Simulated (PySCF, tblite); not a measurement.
# C₃H₁₀BSi−: diradical character

What do calculations give for the diradical character of C₃H₁₀BSi− (`[BH-][Si](C)(C)C`)?

Programs: tblite 0.8.0 and PySCF 2.14.0, with routines of our own; each step states its level. All values are computed. Atoms count from 0.

### Step 1. The starting structure

15 atoms, charge -1, high-spin multiplicity 3; geometry from: distance geometry.

### Step 2. Relaxing the molecule with GFN2-xTB, multiplicity 3

Job settings and geometry (Å):

```
{"job": {"kind": "relax", "method": "GFN2-xTB"}, "charge": -1, "multiplicity": 3}
B     -0.263300    -0.651500     2.106200
Si     0.020700    -0.096300     0.261300
C     -0.433700     1.681800    -0.037100
C     -1.110900    -1.105700    -0.845000
C      1.807200    -0.468100    -0.142300
H     -0.823200     0.216400     2.715000
H     -1.330400     1.887200     0.597500
H      0.391100     2.381000     0.177500
H     -0.793000     1.813500    -1.089000
H     -0.953300    -2.174900    -0.635300
H     -0.868600    -0.890600    -1.916300
H     -2.142600    -0.766200    -0.584900
H      2.517500     0.084900     0.505900
H      1.950400    -1.551800     0.099600
H      2.032100    -0.359800    -1.213200
```

Launch:

```console
OMP_NUM_THREADS=1 python exch_run.py task.json out
```

The driver reads the jobs from task.json and runs them one after another.

The program printed:

```text
step      E/eV     max force
  0    -393.31123    5.197
  1    -393.81086    2.002
  2    -393.95836    1.601
  3    -394.05354    1.145
  4    -394.21540    1.478
  5    -394.27177    1.031
  6    -394.32359    0.507
  7    -394.35952    0.598
  8    -394.39177    0.663
  9    -394.41435    0.570
 10    -394.43632    0.351
 11    -394.45135    0.293
 12    -394.46362    0.237
 13    -394.47717    0.268
 14    -394.48622    0.315
 15    -394.49398    0.327
 16    -394.50549    0.337
 17    -394.51999    0.406
 18    -394.53576    0.340
 19    -394.55026    0.285
 20    -394.56281    0.235
 21    -394.57210    0.226
 22    -394.57759    0.204
 23    -394.58075    0.146
 24    -394.58254    0.108
 25    -394.58407    0.115
 26    -394.58581    0.108
 27    -394.58819    0.144
 28    -394.59011    0.155
 29    -394.59162    0.115
 30    -394.59238    0.068
 31    -394.59285    0.059
 32    -394.59334    0.070
 33    -394.59406    0.087
 34    -394.59500    0.104
 35    -394.59621    0.132
 36    -394.59773    0.165
 37    -394.59962    0.181
 38    -394.60148    0.146
 39    -394.60255    0.074
 40    -394.60287    0.031
 41    -394.60297    0.028
 42    -394.60308    0.028
 43    -394.60323    0.041
 44    -394.60344    0.042
 45    -394.60366    0.030
 46    -394.60379    0.030
 47    -394.60395    0.035
 48    -394.60416    0.040
 49    -394.60442    0.049
 50    -394.60468    0.043
 51    -394.60495    0.044
 52    -394.60520    0.043
 53    -394.60544    0.043
 54    -394.60564    0.048
 55    -394.60579    0.038
 56    -394.60589    0.021
 57    -394.60597    0.022
 58    -394.60606    0.026
 59    -394.60621    0.035
 60    -394.60644    0.041
 61    -394.60670    0.040
 62    -394.60690    0.035
 63    -394.60705    0.030
 64    -394.60720    0.034
 65    -394.60740    0.040
 66    -394.60772    0.049
 67    -394.60818    0.059
 68    -394.60866    0.055
 69    -394.60905    0.046
 70    -394.60935    0.040
 71    -394.60942    0.046
 72    -394.60959    0.025
 73    -394.60966    0.024
 74    -394.60986    0.029
 75    -394.60998    0.034
 76    -394.61017    0.040
 77    -394.61036    0.042
 78    -394.61057    0.041
 79    -394.61071    0.028
 80    -394.61078    0.015
```

The steps of the relaxation: (not every step is listed)

```
step  energy from step 0 (eV)  largest force (eV/Å)
   0                   0.0000                5.1968
   1                  -0.4996                2.0022
   2                  -0.6471                1.6005
   3                  -0.7423                1.1449
   4                  -0.9042                1.4783
   5                  -0.9605                1.0315
   6                  -1.0124                0.5071
   7                  -1.0483                0.5979
   8                  -1.0805                0.6626
  14                  -1.1750                0.3149
  20                  -1.2516                0.2346
  26                  -1.2746                0.1077
  32                  -1.2821                0.0700
  38                  -1.2902                0.1461
  44                  -1.2922                0.0417
  50                  -1.2934                0.0434
  56                  -1.2947                0.0207
  62                  -1.2957                0.0350
  68                  -1.2974                0.0549
  74                  -1.2986                0.0292
  75                  -1.2987                0.0341
  76                  -1.2989                0.0399
  77                  -1.2991                0.0424
  78                  -1.2993                0.0408
  79                  -1.2995                0.0277
  80                  -1.2995                0.0149
```

Close pairs (by a distance rule), those that changed most:

| bond | before (Å) | after (Å) | change (Å) |
| --- | --- | --- | --- |
| Si1–C2 | 1.859 | 1.973 | +0.113 |
| B0–Si1 | 1.947 | 1.847 | -0.100 |
| Si1–C3 | 1.877 | 1.973 | +0.096 |
| Si1–C4 | 1.869 | 1.963 | +0.094 |
| C4–H13 | 1.120 | 1.091 | -0.028 |
| C3–H10 | 1.119 | 1.092 | -0.027 |
| C2–H8 | 1.119 | 1.092 | -0.027 |
| C2–H6 | 1.118 | 1.092 | -0.025 |

The next job starts from the end point, and lists it.

### Step 3. Optimising the geometry at PBE0-D3(BJ)/def2-SVP, multiplicity 3

Job settings and geometry (Å):

```
{"job": {"kind": "geom", "xc": "PBE0", "basis": "def2-SVP", "d3": "d3bj", "grid": 1, "mult": 3}, "charge": -1, "multiplicity": 3}
B     -0.318270    -0.392241     2.341923
Si    -0.076754    -0.089568     0.535760
C     -0.345064     1.711566    -0.223203
C     -1.133737    -1.092593    -0.794954
C      1.719718    -0.428591    -0.179626
H     -0.829427    -0.521407     3.391918
H     -1.346334     2.071633     0.023568
H      0.359236     2.418047     0.221471
H     -0.234556     1.784732    -1.307466
H     -1.020656    -2.166272    -0.631099
H     -0.884893    -0.897265    -1.840067
H     -2.195262    -0.869049    -0.669127
H      2.457707     0.158486     0.369974
H      1.990411    -1.477289    -0.045091
H      1.849055    -0.194310    -1.237904
```

The program printed:

```text
step   0  E = -434.12594551  max force = 0.056863
step   1  E = -434.13195241  max force = 0.015948
step   2  E = -434.13261535  max force = 0.002675
step   3  E = -434.13285261  max force = 0.002933
step   4  E = -434.13321681  max force = 0.006108
step   5  E = -434.13341697  max force = 0.005651
step   6  E = -434.13354546  max force = 0.002427
step   7  E = -434.13362077  max force = 0.000807
step   8  E = -434.13363390  max force = 0.000649
step   9  E = -434.13364399  max force = 0.000106
optimisation converged
```

Wall time 85 s (1 thread of Arm Neoverse V1, shared host); peak memory 0.49 GiB.

Relaxation path:

```csv
step,energy from step 0 (eV),largest force component (eV/Å)
0,0.0000,2.9240
1,-0.1635,0.8201
2,-0.1815,0.1376
3,-0.1880,0.1508
4,-0.1979,0.3141
5,-0.2033,0.2906
6,-0.2068,0.1248
7,-0.2089,0.0415
8,-0.2092,0.0334
9,-0.2095,0.0055
```

Distances of close pairs at the start and the end, largest changes first:

```
  bond  before (Å)  after (Å)  change (Å)
B0–Si1       1.847      1.938      +0.091
 B0–H5       1.175      1.219      +0.044
Si1–C3       1.973      1.931      -0.042
Si1–C4       1.963      1.922      -0.041
Si1–C2       1.973      1.932      -0.041
C3–H10       1.092      1.106      +0.014
 C2–H8       1.092      1.106      +0.014
C4–H14       1.092      1.105      +0.014
```

The end geometry stands in the next job.

| at the end point | value |
| --- | --- |
| ⟨S²⟩ | 2.008 |

### Step 4. Geometry optimisation at PBE0-D3(BJ)/def2-SVP, multiplicity 1 (broken symmetry allowed)

Job settings and geometry (Å):

```
{"job": {"kind": "geom", "xc": "PBE0", "basis": "def2-SVP", "d3": "d3bj", "grid": 1, "mult": 1, "from_first": true, "bs": true}, "charge": -1, "multiplicity": 1}
B     -0.204382    -0.377701     2.343114
Si    -0.021445    -0.072149     0.438219
C     -0.335375     1.722370    -0.203835
C     -1.143109    -1.113310    -0.739711
C      1.746226    -0.447749    -0.216011
H     -1.038709    -0.400858     3.230934
H     -1.367058     2.038265     0.028151
H      0.342571     2.432280     0.299664
H     -0.185376     1.814844    -1.295898
H     -0.994836    -2.191087    -0.557486
H     -0.936958    -0.910472    -1.807377
H     -2.208108    -0.894221    -0.550399
H      2.489508     0.166870     0.319110
H      2.005179    -1.504348    -0.034004
H      1.843046    -0.246856    -1.298396
```

The program printed:

```text
step   0  E = -434.12009365  max force = 0.002379
step   1  E = -434.12016232  max force = 0.001880
step   2  E = -434.12029319  max force = 0.000697
step   3  E = -434.12030828  max force = 0.000533
step   4  E = -434.12031364  max force = 0.000316
optimisation converged
```

Run time: 51 s. Hardware: 1 thread of Arm Neoverse V1, shared host; peak memory 0.49 GiB.

The steps of the relaxation:

```
step  energy from step 0 (eV)  largest force component (eV/Å)
   0                   0.0000                          0.1223
   1                  -0.0019                          0.0967
   2                  -0.0054                          0.0358
   3                  -0.0058                          0.0274
   4                  -0.0060                          0.0162
```

Distances of close pairs at the start and the end, largest changes first:

| bond | before (Å) | after (Å) | change (Å) |
| --- | --- | --- | --- |
| B0–Si1 | 1.938 | 1.926 | -0.011 |
| B0–H5 | 1.219 | 1.214 | -0.004 |
| Si1–C2 | 1.932 | 1.933 | +0.002 |
| Si1–C3 | 1.931 | 1.932 | +0.001 |
| Si1–C4 | 1.922 | 1.923 | +0.001 |
| C4–H14 | 1.105 | 1.105 | +0.000 |
| C2–H8 | 1.106 | 1.106 | +0.000 |
| C3–H10 | 1.106 | 1.106 | +0.000 |

Final coordinates:

```
B    -0.2389   -0.3644    2.3282
Si   -0.0315   -0.0683    0.4359
C    -0.3350    1.7241   -0.2216
C    -1.1486   -1.1120   -0.7457
C     1.7392   -0.4533   -0.2069
H    -0.9544   -0.3990    3.3086
H    -1.3705    2.0396   -0.0072
H     0.3350    2.4368    0.2882
H    -0.1684    1.8106   -1.3120
H    -1.0006   -2.1891   -0.5601
H    -0.9378   -0.9115   -1.8131
H    -2.2139   -0.8915   -0.5608
H     2.4804    0.1646    0.3272
H     1.9941   -1.5088   -0.0139
H     1.8421   -0.2619   -1.2907
```

```csv
at the end point,value
⟨S²⟩,1.004
```

### Step 5. Diradical character: CASSCF and SC-NEVPT2/def2-SVP (2,2), geometry of multiplicity 3

Settings changed since step 4:

```diff
@@ -1,2 +1,2 @@
-{"job": {"kind": "geom", "xc": "PBE0", "basis": "def2-SVP", "d3": "d3bj", "grid": 1, "mult": 1, "from_first": true, "bs": true}, "charge": -1, "multiplicity": 1}
+{"job": {"kind": "cas", "basis": "def2-SVP", "active": "magnetic"}, "charge": -1, "high_spin_multiplicity": 3}
 B     -0.204382    -0.377701     2.343114
```

With the program's defaults for keys left out, this is: CASSCF and SC-NEVPT2/def2-SVP spin states, gas phase.

The program printed:

```text
start orbitals: natural orbitals of the high-spin HF determinant (converged)
active space: 2 electrons in 2 orbitals, 23 closed; orbitals optimised for multiplicities 3 1
macro   0  E = -432.7623311981  dE =  0.000e+00  |g| = 9.216e-02
macro   1  E = -432.7642667647  dE = -1.936e-03  |g| = 2.775e-02
macro   2  E = -432.7645028023  dE = -2.360e-04  |g| = 8.856e-03
macro   3  E = -432.7645172882  dE = -1.449e-05  |g| = 3.447e-03
macro   4  E = -432.7645200264  dE = -2.738e-06  |g| = 1.022e-03
macro   5  E = -432.7645202628  dE = -2.365e-07  |g| = 3.871e-04
macro   6  E = -432.7645203249  dE = -6.204e-08  |g| = 1.692e-04
CASSCF converged, mean energy = -432.7645203249
2S+1 = 3  root 0  E(CAS) = -432.78264351  E(NEVPT2) = -433.39786631  occupations 1.000 1.000
2S+1 = 1  root 0  E(CAS) = -432.74639714  E(NEVPT2) = -433.36436669  occupations 1.542 0.458
2S+1 = 1  root 1  E(CAS) = -432.73120139  E(NEVPT2) = -433.35946500  occupations 1.023 0.977
2S+1 = 1  root 2  E(CAS) = -432.68516347  E(NEVPT2) = -433.31991526  occupations 1.543 0.457
D(spin-spin) = 0.2288 cm-1, E/D = 0.073
D(spin-orbit) = 0.0037 cm-1, D(total) = 0.2309 cm-1, E/D = 0.075
```

Wall time 5.8 s (1 thread of Arm Neoverse V1, shared host); peak memory 0.38 GiB.

In short:

```csv
quantity,value
J (CASSCF),3978 cm⁻¹
J (NEVPT2),3676 cm⁻¹
low less high spin (NEVPT2),21.0 kcal/mol
diradical index y0,0.46
zero-field D,0.231 cm⁻¹
```

Mulliken spin populations of the high-spin state:

B0 1.79; Si1 0.18; C2 0.00; C3 0.00; C4 -0.01; H5 0.01; H6 0.00; H7 0.00; H8 0.01; H9 0.00; H10 0.01; H11 0.00; H12 0.00; H13 0.00; H14 0.00

### Step 6. Diradical character: CASSCF and SC-NEVPT2/def2-SVP (4,4), geometry of multiplicity 3

Settings changed since step 5:

```diff
@@ -1,2 +1,2 @@
-{"job": {"kind": "cas", "basis": "def2-SVP", "active": "magnetic"}, "charge": -1, "high_spin_multiplicity": 3}
+{"job": {"kind": "cas", "basis": "def2-SVP", "active": "natural", "max": 4, "thr": 0.006, "orbitals": "low"}, "charge": -1, "high_spin_multiplicity": 3}
 B     -0.204382    -0.377701     2.343114
```

Level: CASSCF and SC-NEVPT2/def2-SVP spin states, gas phase.

The program printed:

```text
start orbitals: natural orbitals of the high-spin HF determinant (converged)
active space: 4 electrons in 4 orbitals, 22 closed; orbitals optimised for multiplicities 1
macro   0  E = -432.7450085868  dE =  0.000e+00  |g| = 1.574e-01
macro   1  E = -432.7502300495  dE = -5.221e-03  |g| = 4.519e-02
macro   2  E = -432.7516184335  dE = -1.388e-03  |g| = 2.263e-02
macro   3  E = -432.7525021243  dE = -8.837e-04  |g| = 2.916e-02
macro   4  E = -432.7532008966  dE = -6.988e-04  |g| = 2.927e-02
macro   5  E = -432.7535160866  dE = -3.152e-04  |g| = 1.502e-02
macro   6  E = -432.7538208272  dE = -3.047e-04  |g| = 1.166e-02
macro   7  E = -432.7540242303  dE = -2.034e-04  |g| = 1.895e-02
macro   8  E = -432.7542918815  dE = -2.677e-04  |g| = 3.989e-02
macro   9  E = -432.7547555317  dE = -4.637e-04  |g| = 2.354e-02
macro  10  E = -432.7552938168  dE = -5.383e-04  |g| = 1.105e-02
macro  11  E = -432.7556598149  dE = -3.660e-04  |g| = 2.790e-02
macro  12  E = -432.7559414868  dE = -2.817e-04  |g| = 2.971e-02
macro  13  E = -432.7564350709  dE = -4.936e-04  |g| = 2.221e-02
macro  14  E = -432.7567289966  dE = -2.939e-04  |g| = 2.058e-02
macro  15  E = -432.7569275838  dE = -1.986e-04  |g| = 5.976e-03
macro  16  E = -432.7571081192  dE = -1.805e-04  |g| = 1.019e-02
macro  17  E = -432.7572495644  dE = -1.414e-04  |g| = 1.345e-02
macro  18  E = -432.7574265875  dE = -1.770e-04  |g| = 1.211e-02
macro  19  E = -432.7575452584  dE = -1.187e-04  |g| = 6.592e-03
macro  20  E = -432.7576281675  dE = -8.291e-05  |g| = 5.398e-03
macro  21  E = -432.7576419491  dE = -1.378e-05  |g| = 3.122e-03
macro  22  E = -432.7576512396  dE = -9.291e-06  |g| = 1.400e-03
macro  23  E = -432.7576531520  dE = -1.912e-06  |g| = 1.256e-03
macro  24  E = -432.7576548529  dE = -1.701e-06  |g| = 6.453e-04
macro  25  E = -432.7576552028  dE = -3.500e-07  |g| = 3.661e-04
macro  26  E = -432.7576554030  dE = -2.002e-07  |g| = 2.676e-04
macro  27  E = -432.7576554766  dE = -7.356e-08  |g| = 2.036e-04
CASSCF converged, mean energy = -432.7576554766
2S+1 = 3  root 0  E(CAS) = -432.77872033  E(NEVPT2) = -433.38889364  occupations 1.990 1.000 0.999 0.011
2S+1 = 3  root 1  E(CAS) = -432.47299853  E(NEVPT2) = -433.15684893  occupations 1.994 1.000 0.999 0.006
2S+1 = 1  root 0  E(CAS) = -432.75765548  E(NEVPT2) = -433.35997896  occupations 1.986 1.783 0.216 0.014
2S+1 = 1  root 1  E(CAS) = -432.72009492  E(NEVPT2) = -433.34974871  occupations 1.992 1.006 0.993 0.009
2S+1 = 1  root 2  E(CAS) = -432.67622476  E(NEVPT2) = -433.31259798  occupations 1.978 1.807 0.208 0.007
D(spin-spin) = 0.2426 cm-1, E/D = 0.130
D(spin-orbit) = 0.0048 cm-1, D(total) = 0.2457 cm-1, E/D = 0.132
```

It took 5.2 s on 1 thread of Arm Neoverse V1, shared host; peak memory 0.36 GiB.

J and the spin gap of this run are not to be taken as properties: the orbitals were optimised for multiplicity 1 alone, so the other state lies too high.

### Step 7. Diradical character: HF/def2-SVP, geometry of multiplicity 3

Settings changed since step 6:

```diff
@@ -1,2 +1,2 @@
-{"job": {"kind": "cas", "basis": "def2-SVP", "active": "natural", "max": 4, "thr": 0.006, "orbitals": "low"}, "charge": -1, "high_spin_multiplicity": 3}
+{"job": {"kind": "bs", "xc": "HF", "basis": "def2-SVP", "rks": true, "grid": 1}, "charge": -1, "high_spin_multiplicity": 3}
 B     -0.204382    -0.377701     2.343114
```

With the program's defaults for keys left out, this is: HF/def2-SVP high-spin, broken-symmetry and restricted single points, gas phase.

The program printed:

```text
high-spin state, multiplicity 3
final grid: 110480 points
cycle   1  E = -432.7071286978  dE =  1.577e-01  |g| = 2.678e-01  |ddm| = 2.575e+00
cycle   2  E = -432.7773933323  dE = -7.026e-02  |g| = 8.658e-02  |ddm| = 5.116e-01
cycle   3  E = -432.7869667225  dE = -9.573e-03  |g| = 3.401e-02  |ddm| = 2.650e-01
cycle   4  E = -432.7886244678  dE = -1.658e-03  |g| = 1.295e-02  |ddm| = 1.036e-01
cycle   5  E = -432.7890282782  dE = -4.038e-04  |g| = 5.571e-03  |ddm| = 6.716e-02
cycle   6  E = -432.7890979553  dE = -6.968e-05  |g| = 2.397e-03  |ddm| = 2.578e-02
cycle   7  E = -432.7891130673  dE = -1.511e-05  |g| = 8.238e-04  |ddm| = 1.215e-02
cycle   8  E = -432.7891148625  dE = -1.795e-06  |g| = 2.873e-04  |ddm| = 3.750e-03
cycle   9  E = -432.7891150718  dE = -2.093e-07  |g| = 9.858e-05  |ddm| = 1.464e-03
cycle  10  E = -432.7891150972  dE = -2.541e-08  |g| = 4.015e-05  |ddm| = 5.622e-04
cycle  11  E = -432.7891151016  dE = -4.320e-09  |g| = 1.277e-05  |ddm| = 2.545e-04
converged SCF energy = -432.7891151016

broken-symmetry state, M_S = 0, start: spins of the second site flipped
final grid: 51856 points
cycle   1  E = -432.7660125880  dE = -5.342e-03  |g| = 2.266e-02  |ddm| = 1.765e-01
cycle   2  E = -432.7667614949  dE = -7.489e-04  |g| = 9.378e-03  |ddm| = 6.832e-02
cycle   3  E = -432.7670445705  dE = -2.831e-04  |g| = 4.203e-03  |ddm| = 4.696e-02
cycle   4  E = -432.7671400567  dE = -9.549e-05  |g| = 2.141e-03  |ddm| = 2.286e-02
cycle   5  E = -432.7671708785  dE = -3.082e-05  |g| = 9.624e-04  |ddm| = 1.453e-02
cycle   6  E = -432.7671769127  dE = -6.034e-06  |g| = 4.898e-04  |ddm| = 6.072e-03
cycle   7  E = -432.7671784856  dE = -1.573e-06  |g| = 2.223e-04  |ddm| = 3.783e-03
cycle   8  E = -432.7671788268  dE = -3.411e-07  |g| = 1.416e-04  |ddm| = 1.865e-03
cycle   9  E = -432.7671789662  dE = -1.395e-07  |g| = 1.274e-04  |ddm| = 7.682e-04
cycle  10  E = -432.7671790886  dE = -1.223e-07  |g| = 1.235e-04  |ddm| = 6.481e-04
cycle  11  E = -432.7671792428  dE = -1.542e-07  |g| = 1.213e-04  |ddm| = 8.186e-04
cycle  12  E = -432.7671796969  dE = -4.541e-07  |g| = 1.161e-04  |ddm| = 2.458e-03
cycle  13  E = -432.7671813505  dE = -1.654e-06  |g| = 9.532e-05  |ddm| = 1.022e-02
cycle  14  E = -432.7671834136  dE = -2.063e-06  |g| = 6.945e-05  |ddm| = 1.904e-02
cycle  15  E = -432.7671836934  dE = -2.799e-07  |g| = 5.115e-05  |ddm| = 4.214e-03
cycle  16  E = -432.7671841238  dE = -4.303e-07  |g| = 2.848e-05  |ddm| = 1.170e-02
cycle  17  E = -432.7671841549  dE = -3.110e-08  |g| = 8.042e-06  |ddm| = 3.299e-03
cycle  18  E = -432.7671841562  dE = -1.300e-09  |g| = 5.010e-06  |ddm| = 5.876e-04
converged SCF energy = -432.7671841562

<S^2> high spin = 2.0198, broken symmetry = 0.9858
E(HS) - E(BS) = -4813.29 cm-1
J_noodleman = 4813.29 cm-1
J_unprojected = 2406.64 cm-1
J_yamaguchi = 4654.63 cm-1

restricted closed-shell singlet
final grid: 51856 points
cycle   1  E = -432.7337645978  dE = -8.387e-03  |g| = 3.478e-02  |ddm| = 7.260e-01
cycle   2  E = -432.7345061873  dE = -7.416e-04  |g| = 1.290e-02  |ddm| = 1.934e-01
cycle   3  E = -432.7346661527  dE = -1.600e-04  |g| = 6.720e-03  |ddm| = 8.931e-02
cycle   4  E = -432.7347156500  dE = -4.950e-05  |g| = 1.606e-03  |ddm| = 6.507e-02
cycle   5  E = -432.7347188096  dE = -3.160e-06  |g| = 4.837e-04  |ddm| = 1.603e-02
cycle   6  E = -432.7347191481  dE = -3.386e-07  |g| = 1.676e-04  |ddm| = 5.516e-03
cycle   7  E = -432.7347192214  dE = -7.331e-08  |g| = 1.132e-04  |ddm| = 1.619e-03
cycle   8  E = -432.7347192715  dE = -5.007e-08  |g| = 1.020e-04  |ddm| = 7.298e-04
cycle   9  E = -432.7347193515  dE = -8.003e-08  |g| = 9.032e-05  |ddm| = 1.087e-03
cycle  10  E = -432.7347195195  dE = -1.680e-07  |g| = 5.926e-05  |ddm| = 2.935e-03
cycle  11  E = -432.7347196239  dE = -1.044e-07  |g| = 1.864e-05  |ddm| = 3.802e-03
cycle  12  E = -432.7347196302  dE = -6.315e-09  |g| = 4.125e-06  |ddm| = 1.090e-03
converged SCF energy = -432.7347196302
```

It took 4.5 s on 1 thread of Arm Neoverse V1, shared host; peak memory 0.36 GiB.

Key values:

```
                                                                           quantity          value
                                                                      J (Yamaguchi)      4655 cm⁻¹
                                                      low less high spin, projected  26.9 kcal/mol
closed shell less high spin (no spin gap: the broken-symmetry state lies far lower)  34.1 kcal/mol
```

(Continued in part 2 of 4.)
